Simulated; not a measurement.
# TaSeF: from a guess to a relaxed structure, part 2 of 3

Aim: relax a trial structure of TaSeF and see where it ends.

DFT PBE+D3(BJ), scalar-relativistic, plane waves, PAW. The steps go on from the part before.

## (4) Coarse relaxation

Input file input.yaml:

```yaml
crystal:
  lattice:
    - [3.17737709, 0.0, 0.0]
    - [-1.58868855, 2.75168928, 0.0]
    - [0.0, 0.0, 3.67598269]
  atoms:
    - { symbol: Ta, position: [0.66666667, 0.33333333, 0.35602817] }
    - { symbol: Se, position: [0.0, 0.0, 0.0] }
    - { symbol: F, position: [0.33333333, 0.66666667, 0.48273235] }
basis:
  ecutwfc: 420
kpoints:
  mp_grid: { grid: [6, 6, 6] }
hamiltonian:
  xc: pbe
  dispersion: d3bj
scf:
  occupations: { method: gaussian, width: 0.1 }
  lower_state_search: "off"
output:
  forces: true
  stress: true
  eigenvalues: true
relax:
  adjacent_minimum: "off"
  f_tol: 0.04
  max_steps: 70
  cell: { stress_tol: 0.4 }
```

Run with:

```bash
$ dft run input.yaml --threads 1 --pin off --max-ram 2048MiB --backend cpu --events-out ev --progress --plain --runs-dir out
```

The program printed:

```text
Warning: RAYON_NUM_THREADS=1 ignored (pool sized by the plan → 1); use --threads N
Engine: dft, aarch64-unknown-linux-gnu
Pseudopotentials: kind: paw
Pseudopotential: Ta, paw, valence charge 13, recommended cutoff 420 eV (normal), Ta.paw
Pseudopotential: Se, paw, valence charge 16, recommended cutoff 420 eV (normal), Se.paw
Pseudopotential: F, paw, valence charge 7, recommended cutoff 420 eV (normal), F.paw
Functional definition: PBE
  parameter kappa = 0.804
  parameter beta = 0.06672455060314922
  exchange = pbe_x(kappa = kappa, mu = beta*pi^2/3)
  correlation = pbe_c(beta = beta)
Crystal: 3 atoms, lattice volume = 32.140 Å³
Basis set: ecut = 420 eV, 625 PW (Γ), exchange–correlation on 48×48×50 points (8 copies of the dense FFT grid, shifted against one another)
Bands: 22, of which v1, the nominal top of the filled ones, is band 18 counted from 1 (17 counted from 0)
Symmetry: 6 space group operations
Space group: P3m1 (ITA 156), of the structure as read, at distance tolerance 3.2e-5 Å
k-points: 34 of 216 (time reversal used)
Non-local potential: Ta, projectors of the file, l = 0: 3, l = 1: 2, l = 2: 2, l = 3: 1
Non-local potential: Se, projectors of the file, l = 0: 2, l = 1: 2, l = 2: 3, l = 3: 1
Non-local potential: F, projectors of the file, l = 0: 2, l = 1: 2, l = 2: 1
PAW form: soft (Blöchl's): semilocal exchange-correlation on the pseudo side does not see the compensation charge
PAW one-centre angular grid: Ta, 590 points (default); XC on 64 Gauss nodes
PAW one-centre angular grid: Se, 590 points (default); XC on 64 Gauss nodes
PAW one-centre angular grid: F, 110 points (default); XC on 64 Gauss nodes
Initial density: superposition of atomic densities (neutral atoms: chi_scale 0, normalization atom), corrected by the library's trained network
Initial wavefunctions: pseudopotential atomic-orbital guess
Functional: x = pbe(κ = 0.804, μ = 0.2195149727645171), c = pbe(β = 0.06672455060314922)
SCF iter   1: F=—  HF=-16205.178573 eV  |F-HF|=—  |Δ(HF+E_count)|=         —  Δρ=1.63e-2  dr2=8.56e-2  ethr=1.77e-3  ⟨swp⟩=5.2  Hψ=3258  notcnv=0
preconditioner: auto → none  [metal: Δε(μ)=0.036 eV  Ē_g=11.700 eV  σ=0.100 eV  W_gap=0.20  n_scr=8 (ndim 8)  ℏωp=26.2 eV  f_vac=0.000  D(μ)=0.98/eV (n_scr^D=8)  sad-step TF]
SCF iter   2: F=—  HF=-16205.164700 eV  |F-HF|=—  |Δ(HF+E_count)|=   1.39e-2  Δρ=9.56e-3  dr2=3.29e-2  ethr=2.38e-4  ⟨swp⟩=1.1  Hψ=1024  notcnv=0
SCF iter   3: F=—  HF=-16205.155932 eV  |F-HF|=—  |Δ(HF+E_count)|=   8.77e-3  Δρ=3.77e-3  dr2=2.93e-3  ethr=9.14e-5  ⟨swp⟩=2.0  Hψ=1155  notcnv=0
SCF iter   4: F=—  HF=-16205.154986 eV  |F-HF|=—  |Δ(HF+E_count)|=   9.46e-4  Δρ=1.31e-3  dr2=2.77e-4  ethr=8.15e-6  ⟨swp⟩=2.0  Hψ=1060  notcnv=0
SCF iter   5: F=—  HF=-16205.154927 eV  |F-HF|=—  |Δ(HF+E_count)|=   5.86e-5  Δρ=2.67e-4  dr2=1.90e-5  ethr=7.69e-7  ⟨swp⟩=2.0  Hψ=1068  notcnv=0
SCF iter   6: F=—  HF=-16205.154969 eV  |F-HF|=—  |Δ(HF+E_count)|=   4.21e-5  Δρ=7.46e-5  dr2=1.47e-6  ethr=5.29e-8  ⟨swp⟩=2.3  Hψ=1267  notcnv=0
SCF iter   7: F=—  HF=-16205.154969 eV  |F-HF|=—  |Δ(HF+E_count)|=   4.04e-8  Δρ=2.26e-5  dr2=1.41e-7  ethr=4.09e-9  ⟨swp⟩=2.0  Hψ=1021  notcnv=0
SCF iter   8: F=-16205.154969 eV  HF=-16205.154969 eV  |F-HF|=9.13e-10  |Δ(HF+E_count)|=   4.90e-9  Δρ=5.58e-6  dr2=4.05e-9  ethr=2.78e-10  ⟨swp⟩=5.5  Hψ=2908  notcnv=0
SCF 1 converged in 8 iterations: F = -16205.154969 eV  dr2 = 4.05e-9
relax step   1: F+E_penalty+E_count = -16205.15496937 eV  Δ(F+E_penalty+E_count) = +0.000e0 eV  max|allowed force component| = 1.049e1 eV/Å  Δτ_max = 0.0000 Å  P = +146.489 GPa  Ω = 32.140 Å³  (8 SCF iters, dr2 threshold 1.00e-7 eV, accepted)
Crystal: 3 atoms, lattice volume = 36.733 Å³
Basis set: ecut = 420 eV, 709 PW (Γ), exchange–correlation on 48×48×50 points (8 copies of the dense FFT grid, shifted against one another)
Initial density: handed on by an earlier stage of this run
Initial wavefunctions: those handed on with the density
iter 1 solved again at ethr=8.10e-4 eV; its pass at ethr=3.10e-3 eV (dr2=2.91e-1 eV) is discarded
SCF iter   1: F=—  HF=-16209.109266 eV  |F-HF|=—  |Δ(HF+E_count)|=         —  Δρ=2.40e-2  dr2=2.91e-1  ethr=8.10e-4  ⟨swp⟩=1.0  Hψ=4983  notcnv=0
preconditioner: auto → none  [metal: Δε(μ)=0.052 eV  Ē_g=10.625 eV  σ=0.100 eV  W_gap=0.27  n_scr=8 (ndim 8)  ℏωp=24.5 eV  f_vac=0.000  D(μ)=2.08/eV (n_scr^D=20)]
SCF iter   2: F=—  HF=-16209.014240 eV  |F-HF|=—  |Δ(HF+E_count)|=   9.50e-2  Δρ=9.22e-3  dr2=2.30e-2  ethr=8.08e-4  ⟨swp⟩=3.1  Hψ=1346  notcnv=0
SCF iter   3: F=—  HF=-16209.008112 eV  |F-HF|=—  |Δ(HF+E_count)|=   6.13e-3  Δρ=3.08e-3  dr2=2.63e-3  ethr=6.39e-5  ⟨swp⟩=2.4  Hψ=1503  notcnv=0
SCF iter   4: F=—  HF=-16209.007738 eV  |F-HF|=—  |Δ(HF+E_count)|=   3.74e-4  Δρ=8.02e-4  dr2=9.68e-5  ethr=7.32e-6  ⟨swp⟩=2.4  Hψ=1225  notcnv=0
SCF iter   5: F=—  HF=-16209.007662 eV  |F-HF|=—  |Δ(HF+E_count)|=   7.55e-5  Δρ=1.86e-4  dr2=5.78e-6  ethr=2.69e-7  ⟨swp⟩=2.5  Hψ=1348  notcnv=0
SCF iter   6: F=-16209.007665 eV  HF=-16209.007665 eV  |F-HF|=1.18e-9  |Δ(HF+E_count)|=   3.38e-6  Δρ=4.31e-5  dr2=2.17e-7  ethr=8.33e-10  ⟨swp⟩=5.1  Hψ=4472  notcnv=0
SCF 2 converged in 6 iterations: F = -16209.007665 eV  dr2 = 2.17e-7
relax step   2: F+E_penalty+E_count = -16209.00766548 eV  Δ(F+E_penalty+E_count) = -3.853e0 eV  max|allowed force component| = 2.595e0 eV/Å  Δτ_max = 0.1165 Å  P = +58.306 GPa  Ω = 36.733 Å³  energy of the carried Pulay correction = -9.159e-3 eV  (6 SCF iters, dr2 threshold 3.00e-7 eV, accepted)
Crystal: 3 atoms, lattice volume = 40.986 Å³
Basis set: ecut = 420 eV, 793 PW (Γ), exchange–correlation on 48×48×50 points (8 copies of the dense FFT grid, shifted against one another)
iter 1 solved again at ethr=2.98e-4 eV; its pass at ethr=3.10e-3 eV (dr2=1.07e-1 eV) is discarded
SCF iter   1: F=—  HF=-16210.143929 eV  |F-HF|=—  |Δ(HF+E_count)|=         —  Δρ=1.35e-2  dr2=1.07e-1  ethr=2.98e-4  ⟨swp⟩=1.0  Hψ=4935  notcnv=0
preconditioner: auto → Kerker (q_TF=auto, 2.670 Å⁻¹)  [metal: Δε(μ)=0.079 eV  Ē_g=9.690 eV  σ=0.100 eV  W_gap=0.41  n_scr=20 (ndim 8)  ℏωp=23.2 eV  f_vac=0.000  D(μ)=2.04/eV (n_scr^D=20)]
SCF iter   2: F=—  HF=-16210.119759 eV  |F-HF|=—  |Δ(HF+E_count)|=   2.42e-2  Δρ=8.56e-3  dr2=3.56e-2  ethr=2.97e-4  ⟨swp⟩=2.4  Hψ=1107  notcnv=0
SCF iter   3: F=—  HF=-16210.108574 eV  |F-HF|=—  |Δ(HF+E_count)|=   1.12e-2  Δρ=2.96e-3  dr2=5.61e-3  ethr=9.89e-5  ⟨swp⟩=2.1  Hψ=1302  notcnv=0
SCF iter   4: F=—  HF=-16210.106959 eV  |F-HF|=—  |Δ(HF+E_count)|=   1.62e-3  Δρ=1.22e-3  dr2=5.34e-4  ethr=1.56e-5  ⟨swp⟩=2.0  Hψ=1356  notcnv=0
SCF iter   5: F=—  HF=-16210.106966 eV  |F-HF|=—  |Δ(HF+E_count)|=   7.32e-6  Δρ=3.91e-4  dr2=4.90e-5  ethr=1.48e-6  ⟨swp⟩=2.1  Hψ=1327  notcnv=0
SCF iter   6: F=—  HF=-16210.106946 eV  |F-HF|=—  |Δ(HF+E_count)|=   1.99e-5  Δρ=1.34e-4  dr2=6.54e-6  ethr=1.36e-7  ⟨swp⟩=2.0  Hψ=1330  notcnv=0
SCF iter   7: F=—  HF=-16210.106946 eV  |F-HF|=—  |Δ(HF+E_count)|=   4.95e-8  Δρ=4.03e-5  dr2=9.01e-7  ethr=1.82e-8  ⟨swp⟩=2.0  Hψ=1324  notcnv=0
SCF iter   8: F=-16210.106946 eV  HF=-16210.106946 eV  |F-HF|=7.90e-9  |Δ(HF+E_count)|=   1.08e-7  Δρ=1.03e-5  dr2=5.75e-8  ethr=8.33e-10  ⟨swp⟩=6.3  Hψ=3753  notcnv=0
SCF 3 converged in 8 iterations: F = -16210.106946 eV  dr2 = 5.75e-8
relax step   3: F+E_penalty+E_count = -16210.10694607 eV  Δ(F+E_penalty+E_count) = -1.099e0 eV  max|allowed force component| = 1.553e0 eV/Å  Δτ_max = 0.0366 Å  P = +23.445 GPa  Ω = 40.986 Å³  energy of the carried Pulay correction = -1.662e-2 eV  (8 SCF iters, dr2 threshold 3.00e-7 eV, accepted)
[... from here on, the SCF cycles and remarks between the steps are left out ...]
relax step   4: F+E_penalty+E_count = -16210.49771237 eV  Δ(F+E_penalty+E_count) = -3.908e-1 eV  max|allowed force component| = 7.718e-1 eV/Å  Δτ_max = 0.0840 Å  P = +4.771 GPa  Ω = 43.975 Å³  energy of the carried Pulay correction = -2.138e-2 eV  (8 SCF iters, dr2 threshold 3.00e-7 eV, accepted)
relax step   5: F+E_penalty+E_count = -16210.58602701 eV  Δ(F+E_penalty+E_count) = -8.831e-2 eV  max|allowed force component| = 4.013e-1 eV/Å  Δτ_max = 0.0464 Å  P = -1.537 GPa  Ω = 45.501 Å³  energy of the carried Pulay correction = -2.367e-2 eV  (8 SCF iters, dr2 threshold 3.00e-7 eV, accepted)
relax step   6: F+E_penalty+E_count = -16210.62387311 eV  Δ(F+E_penalty+E_count) = -3.785e-2 eV  max|allowed force component| = 2.286e-1 eV/Å  Δτ_max = 0.0320 Å  P = -3.643 GPa  Ω = 45.958 Å³  energy of the carried Pulay correction = -2.433e-2 eV  (8 SCF iters, dr2 threshold 3.00e-7 eV, accepted)
relax step   7: F+E_penalty+E_count = -16210.63531487 eV  Δ(F+E_penalty+E_count) = -1.144e-2 eV  max|allowed force component| = 2.492e-2 eV/Å  Δτ_max = 0.0086 Å  P = -2.234 GPa  Ω = 45.602 Å³  energy of the carried Pulay correction = -2.381e-2 eV  (7 SCF iters, dr2 threshold 3.00e-7 eV, accepted)
relax step   8: F+E_penalty+E_count = -16210.63584962 eV  Δ(F+E_penalty+E_count) = -5.347e-4 eV  max|allowed force component| = 1.717e-1 eV/Å  Δτ_max = 0.0090 Å  P = +2.224 GPa  Ω = 44.581 Å³  energy of the carried Pulay correction = -2.230e-2 eV  (7 SCF iters, dr2 threshold 3.00e-7 eV, rejected (line search))
relax step   9: F+E_penalty+E_count = -16210.64040110 eV  Δ(F+E_penalty+E_count) = -5.086e-3 eV  max|allowed force component| = 3.023e-2 eV/Å  Δτ_max = 0.0055 Å  P = -0.044 GPa  Ω = 45.013 Å³  energy of the carried Pulay correction = -2.294e-2 eV  (9 SCF iters, accepted)
relax step  10: F+E_penalty+E_count = -16210.98923492 eV  Δ(F+E_penalty+E_count) = -3.488e-1 eV  max|allowed force component| = 2.845e-2 eV/Å  Δτ_max = 0.0000 Å  P = +8.250 GPa  Ω = 45.013 Å³  stress off target by 1.55e1 GPa  SCF on the basis re-selected at this cell (its energy is not comparable with the rows above)  (8 SCF iters)
relax step  11: F+E_penalty+E_count = -16211.06763233 eV  Δ(F+E_penalty+E_count) = -7.840e-2 eV  max|allowed force component| = 3.482e-2 eV/Å  Δτ_max = 0.0116 Å  P = +5.232 GPa  Ω = 46.092 Å³  energy of the carried Pulay correction = -2.307e-3 eV  (6 SCF iters, dr2 threshold 3.00e-7 eV, accepted)
relax step  12: F+E_penalty+E_count = -16211.15592627 eV  Δ(F+E_penalty+E_count) = -8.829e-2 eV  max|allowed force component| = 4.180e-2 eV/Å  Δτ_max = 0.0130 Å  P = +2.786 GPa  Ω = 47.132 Å³  energy of the carried Pulay correction = -5.052e-3 eV  (7 SCF iters, dr2 threshold 3.00e-7 eV, accepted)
relax step  13: F+E_penalty+E_count = -16211.26176438 eV  Δ(F+E_penalty+E_count) = -1.058e-1 eV  max|allowed force component| = 3.961e-2 eV/Å  Δτ_max = 0.0129 Å  P = +1.445 GPa  Ω = 47.787 Å³  energy of the carried Pulay correction = -7.163e-3 eV  (8 SCF iters, dr2 threshold 3.00e-7 eV, accepted)
relax step  14: F+E_penalty+E_count = -16211.36209841 eV  Δ(F+E_penalty+E_count) = -1.003e-1 eV  max|allowed force component| = 3.257e-2 eV/Å  Δτ_max = 0.0130 Å  P = +0.813 GPa  Ω = 47.880 Å³  energy of the carried Pulay correction = -7.673e-3 eV  (7 SCF iters, dr2 threshold 3.00e-7 eV, accepted)
relax step  15: F+E_penalty+E_count = -16211.43561627 eV  Δ(F+E_penalty+E_count) = -7.352e-2 eV  max|allowed force component| = 1.234e-1 eV/Å  Δτ_max = 0.0102 Å  P = +0.711 GPa  Ω = 47.682 Å³  energy of the carried Pulay correction = -7.296e-3 eV  (7 SCF iters, dr2 threshold 3.00e-7 eV, accepted)
relax step  16: F+E_penalty+E_count = -16211.46218381 eV  Δ(F+E_penalty+E_count) = -2.657e-2 eV  max|allowed force component| = 2.521e-1 eV/Å  Δτ_max = 0.0116 Å  P = -0.943 GPa  Ω = 48.112 Å³  energy of the carried Pulay correction = -8.866e-3 eV  (7 SCF iters, dr2 threshold 3.00e-7 eV, accepted)
relax step  17: F+E_penalty+E_count = -16211.46434693 eV  Δ(F+E_penalty+E_count) = -2.163e-3 eV  max|allowed force component| = 9.543e-2 eV/Å  Δτ_max = 0.0101 Å  P = +0.283 GPa  Ω = 48.021 Å³  energy of the carried Pulay correction = -8.604e-3 eV  (6 SCF iters, dr2 threshold 3.00e-7 eV, accepted)
relax step  18: F+E_penalty+E_count = -16211.46478385 eV  Δ(F+E_penalty+E_count) = -4.369e-4 eV  max|allowed force component| = 2.032e-2 eV/Å  Δτ_max = 0.0045 Å  P = -0.068 GPa  Ω = 47.992 Å³  energy of the carried Pulay correction = -8.507e-3 eV  (5 SCF iters, dr2 threshold 3.00e-7 eV, accepted)
relax step  19: F+E_penalty+E_count = -16211.57324340 eV  Δ(F+E_penalty+E_count) = -1.085e-1 eV  max|allowed force component| = 3.121e-2 eV/Å  Δτ_max = 0.0000 Å  P = +2.109 GPa  Ω = 47.992 Å³  stress off target by 5.84e0 GPa  SCF on the basis re-selected at this cell (its energy is not comparable with the rows above)  (8 SCF iters)
relax step  20: F+E_penalty+E_count = -16211.61514747 eV  Δ(F+E_penalty+E_count) = -4.190e-2 eV  max|allowed force component| = 4.027e-2 eV/Å  Δτ_max = 0.0218 Å  P = +0.821 GPa  Ω = 49.114 Å³  energy of the carried Pulay correction = -2.220e-3 eV  (7 SCF iters, dr2 threshold 3.00e-7 eV, accepted)
relax step  21: F+E_penalty+E_count = -16211.63230780 eV  Δ(F+E_penalty+E_count) = -1.716e-2 eV  max|allowed force component| = 2.232e-2 eV/Å  Δτ_max = 0.0184 Å  P = +0.793 GPa  Ω = 49.721 Å³  energy of the carried Pulay correction = -3.626e-3 eV  (7 SCF iters, dr2 threshold 3.00e-7 eV, accepted)
relax step  22: F+E_penalty+E_count = -16211.63254833 eV  Δ(F+E_penalty+E_count) = -2.405e-4 eV  max|allowed force component| = 1.159e-2 eV/Å  Δτ_max = 0.0116 Å  P = -0.150 GPa  Ω = 50.547 Å³  energy of the carried Pulay correction = -5.745e-3 eV  (6 SCF iters, dr2 threshold 3.00e-7 eV, accepted)
relax step  23: F+E_penalty+E_count = -16211.64478406 eV  Δ(F+E_penalty+E_count) = -1.224e-2 eV  max|allowed force component| = 1.193e-2 eV/Å  Δτ_max = 0.0000 Å  P = +0.054 GPa  Ω = 50.547 Å³  stress off target by 6.53e-1 GPa  SCF on the basis re-selected at this cell (its energy is not comparable with the rows above)  (7 SCF iters)
relax step  24: F+E_penalty+E_count = -16211.64601140 eV  Δ(F+E_penalty+E_count) = -1.227e-3 eV  max|allowed force component| = 5.593e-3 eV/Å  Δτ_max = 0.0072 Å  P = +0.080 GPa  Ω = 50.836 Å³  energy of the carried Pulay correction = -4.816e-4 eV  (6 SCF iters, dr2 threshold 3.00e-7 eV, accepted)
Basis set: ecut = 420 eV, 1005 PW (Γ), exchange–correlation on 48×48×90 points (8 copies of the dense FFT grid, shifted against one another)
iter 1 solved again at ethr=2.80e-8 eV; its pass at ethr=3.10e-3 eV (dr2=1.01e-5 eV) is discarded
SCF iter   1: F=—  HF=-16211.645576 eV  |F-HF|=—  |Δ(HF+E_count)|=         —  Δρ=3.27e-4  dr2=1.53e-6  ethr=2.80e-8  ⟨swp⟩=3.9  Hψ=5548  notcnv=0
preconditioner: auto → LDOS  [metal: Δε(μ)=0.029 eV  Ē_g=8.633 eV  σ=0.100 eV  W_gap=0.16  n_scr=22 (ndim 8)  ℏωp=20.8 eV  f_vac=0.084  D(μ)=1.68/eV (n_scr^D=10)  β→1.0]
SCF iter   2: F=—  HF=-16211.646505 eV  |F-HF|=—  |Δ(HF+E_count)|=   9.29e-4  Δρ=3.49e-5  dr2=4.27e-7  ethr=4.25e-9  ⟨swp⟩=2.8  Hψ=1082  notcnv=0
SCF iter   3: F=—  HF=-16211.646505 eV  |F-HF|=—  |Δ(HF+E_count)|=   2.81e-7  Δρ=1.28e-5  dr2=6.49e-8  ethr=1.18e-9  ⟨swp⟩=2.0  Hψ=1056  notcnv=0
SCF iter   4: F=-16211.646505 eV  HF=-16211.646505 eV  |F-HF|=8.39e-9  |Δ(HF+E_count)|=   1.91e-7  Δρ=2.61e-6  dr2=1.52e-9  ethr=5.33e-12  ⟨swp⟩=4.6  Hψ=3681  notcnv=0
SCF 25 converged in 4 iterations: F = -16211.646505 eV  dr2 = 1.52e-9
relax step  25: F+E_penalty+E_count = -16211.64650497 eV  Δ(F+E_penalty+E_count) = -4.936e-4 eV  max|allowed force component| = 5.668e-3 eV/Å  Δτ_max = 0.0000 Å  P = +0.086 GPa  Ω = 50.836 Å³  stress off target by 2.73e-1 GPa  SCF on the basis re-selected at this cell (its energy is not comparable with the rows above)  (4 SCF iters)
basis re-selected at this cell: Δ(F+E_penalty+E_count) = -4.936e-4 eV, ΔP = +0.006 GPa vs the last step (what re-selecting the basis moved, of the pressure what is left beyond the Pulay correction that the steps carried, after the strain that the cell walked since its last selection, with what the two solves' SCF thresholds leave and, on support functions, any second-order correction that the steps lacked; it is no measure of the basis error at this ecutwfc). The dense FFT grid was sized anew with the basis: this SCF ran on 24×24×45 points, the steps before it on 24×24×40, so part of this shift can come from that change (see relax.cell in the input reference). This SCF's stress stands 2.73e-1 GPa from its target on what of the cell is left free (relax.cell.stress_tol is 4.00e-1 GPa) and its largest allowed force component is 5.67e-3 eV/Å (relax.f_tol is 4.00e-2 eV/Å): within both
SCF converged after 4 iterations
Free energy (F): -16211.646505 eV
Harris-Foulkes:  -16211.646505 eV  (|F-HF|=8.39e-9)
Internal energy: -16211.638085 eV  (E = F + TS)
E sigma→0 (E₀):  -16211.642295 eV
Entropy (-TS):   -0.008420 eV (-2.807 meV/atom)
Fermi energy:    12.346062 eV
--- Per-component energies (eV) ---
  E_band       = -529.467984
  E_kinetic    = 693.405791
  E_local      = -3828.317826  (includes V_loc(G=0)·N_el)
  E_nonlocal   = -507.453855
  E_hartree    = 1739.132859
  E_xc         = -403.221567
  E_vxc        = -405.545029  (∫ρ·V_xc dr)
  E_paw        = -10508.212873  (= ΣΔE_a)
  E_vpaw       = 40.176057  (= ΣTr[D̂ρ^β])
  E_aug_tail   = 0.001673  (compensation charges beyond the density's cutoff)
  E_ewald      = -3396.004105
  E_disp       = -0.968183  (pairwise vdW)
  E_smearing   = -0.008420  (= −TS)
  E_closure    = 0.000000  (closes the sum)
  Σ components = -16211.646505   (vs F -16211.646505, Δ=0.00e0)
--- Forces (eV/Å), atoms counted from 1 ---
  atom   1  Ta    -0.00000000    -0.00000000     0.00049635
  atom   2  Se    -0.00000000    -0.00000000     0.00515966
  atom   3  F     -0.00000000    -0.00000000    -0.00567454
  max |Σ_I F_I| component: 1.85e-5 eV/Å
--- Stress (GPa, compression-positive) ---
       -0.008360       0.000000       0.000000
        0.000000      -0.008360      -0.000000
       -0.000000      -0.000000       0.273407
  P = ⅓ Tr σ = 0.0856 GPa (0.856 kbar)
--- Band table (eV; the first three rows and the last of 34) ---
  k-point 0: bands = ["-56.3522", "-35.5187", "-35.5187", "-35.4890", "-35.4890", "-35.4793", "-22.9941", "-22.6296", "-22.6296", "-13.2354", "-2.6203", "3.8677", "5.5047", "5.5047", "7.8941", "10.9638", "11.4727", "11.4727", "13.3410", "13.3410", "14.0989", "16.2762"]
  k-point 1: bands = ["-56.3521", "-35.5187", "-35.5187", "-35.4890", "-35.4890", "-35.4793", "-22.9942", "-22.6296", "-22.6296", "-13.2347", "-2.6313", "3.9848", "5.5056", "5.5056", "7.5817", "11.1190", "11.4663", "11.4663", "13.3335", "13.3335", "14.3518", "16.3034"]
  k-point 2: bands = ["-56.3521", "-35.5187", "-35.5187", "-35.4890", "-35.4890", "-35.4793", "-22.9943", "-22.6296", "-22.6296", "-13.2332", "-2.6531", "4.2639", "5.5071", "5.5071", "6.9887", "11.3382", "11.4535", "11.4535", "13.3188", "13.3188", "14.9510", "16.3577"]
  k-point 33: bands = ["-56.3139", "-35.5145", "-35.5138", "-35.4916", "-35.4912", "-35.4747", "-23.0408", "-23.0136", "-22.8435", "-13.0625", "-0.2553", "4.5826", "4.8294", "5.0830", "6.9125", "7.5000", "8.7798", "12.5715", "13.0296", "14.6701", "15.3027", "17.6868"]
--- Relaxed structure (21 steps of the walk, 20 accepted, 4 SCFs on fresh bases) ---
  F+E_penalty+E_count = -16211.64650497 eV   max|allowed force component| = 5.668e-3 eV/Å   (the final SCF, on the basis selected at the relaxed cell)
  cell:  # Å, volume = 50.8355 Å³
    - [3.1188323338920463, 2.8335616951648998e-9, 6.346424796467778e-17]
    - [-1.5594161693999595, 2.7009880298780415, 6.657930573282941e-26]
    - [7.34232891183226e-17, 4.239095591513789e-17, 6.034657216424961]
  atoms:
    - { symbol: Ta, position: [0.6666666666666665, 0.33333333333333326, 0.301125787666869] }
    - { symbol: Se, position: [5.0919541900630586e-20, 2.5459770990370086e-20, 0.0010299625808668058] }
    - { symbol: F, position: [0.3333333333333333, 0.6666666666666665, 0.5366047697522642] }
```

Wall time 100 s (1 thread of Arm Neoverse V1, shared host); peak memory 0.37 GiB.

The steps of the relaxation:

```csv
step,E - E(step 1) (eV/cell),largest force component (eV/Å),pressure (GPa),volume (Å³)
1,0.0000,10.4948,146.49,32.14
2,-3.8527,2.5947,58.31,36.73
3,-4.9520,1.5531,23.44,40.99
4,-5.3427,0.7718,4.77,43.98
5,-5.4311,0.4013,-1.54,45.50
6,-5.4689,0.2286,-3.64,45.96
7,-5.4803,0.0249,-2.23,45.60
8,-5.4809,0.1717,2.22,44.58
9,-5.4854,0.0302,-0.04,45.01
10,-5.8343,0.0284,8.25,45.01
11,-5.9127,0.0348,5.23,46.09
12,-6.0010,0.0418,2.79,47.13
13,-6.1068,0.0396,1.44,47.79
14,-6.2071,0.0326,0.81,47.88
15,-6.2806,0.1234,0.71,47.68
16,-6.3072,0.2521,-0.94,48.11
17,-6.3094,0.0954,0.28,48.02
18,-6.3098,0.0203,-0.07,47.99
19,-6.4183,0.0312,2.11,47.99
20,-6.4602,0.0403,0.82,49.11
21,-6.4773,0.0223,0.79,49.72
22,-6.4776,0.0116,-0.15,50.55
23,-6.4898,0.0119,0.05,50.55
24,-6.4910,0.0056,0.08,50.84
25,-6.4915,0.0057,0.09,50.84
```

Step 1 is the start. Steps 10, 19, 23, 25 each repeat the geometry before them on a plane-wave basis chosen anew, so the energy can jump there without any move. Step 8 was tried and not accepted.

|  | before | after | change |
| --- | --- | --- | --- |
| a (Å) | 3.177 | 3.119 | -1.8 % |
| b (Å) | 3.177 | 3.119 | -1.8 % |
| c (Å) | 3.676 | 6.035 | +64.2 % |
| volume (Å³/atom) | 10.71 | 16.95 | +58.2 % |
| shortest distance (Å) | 1.893 | 2.294 | +21.2 % |
| space group (0.01 Å) | P3m1 | P3m1 | same |

Forces and stress were held to the start's 6 operations: a distortion of lower symmetry was not tested.

[end of part 2 of 3]
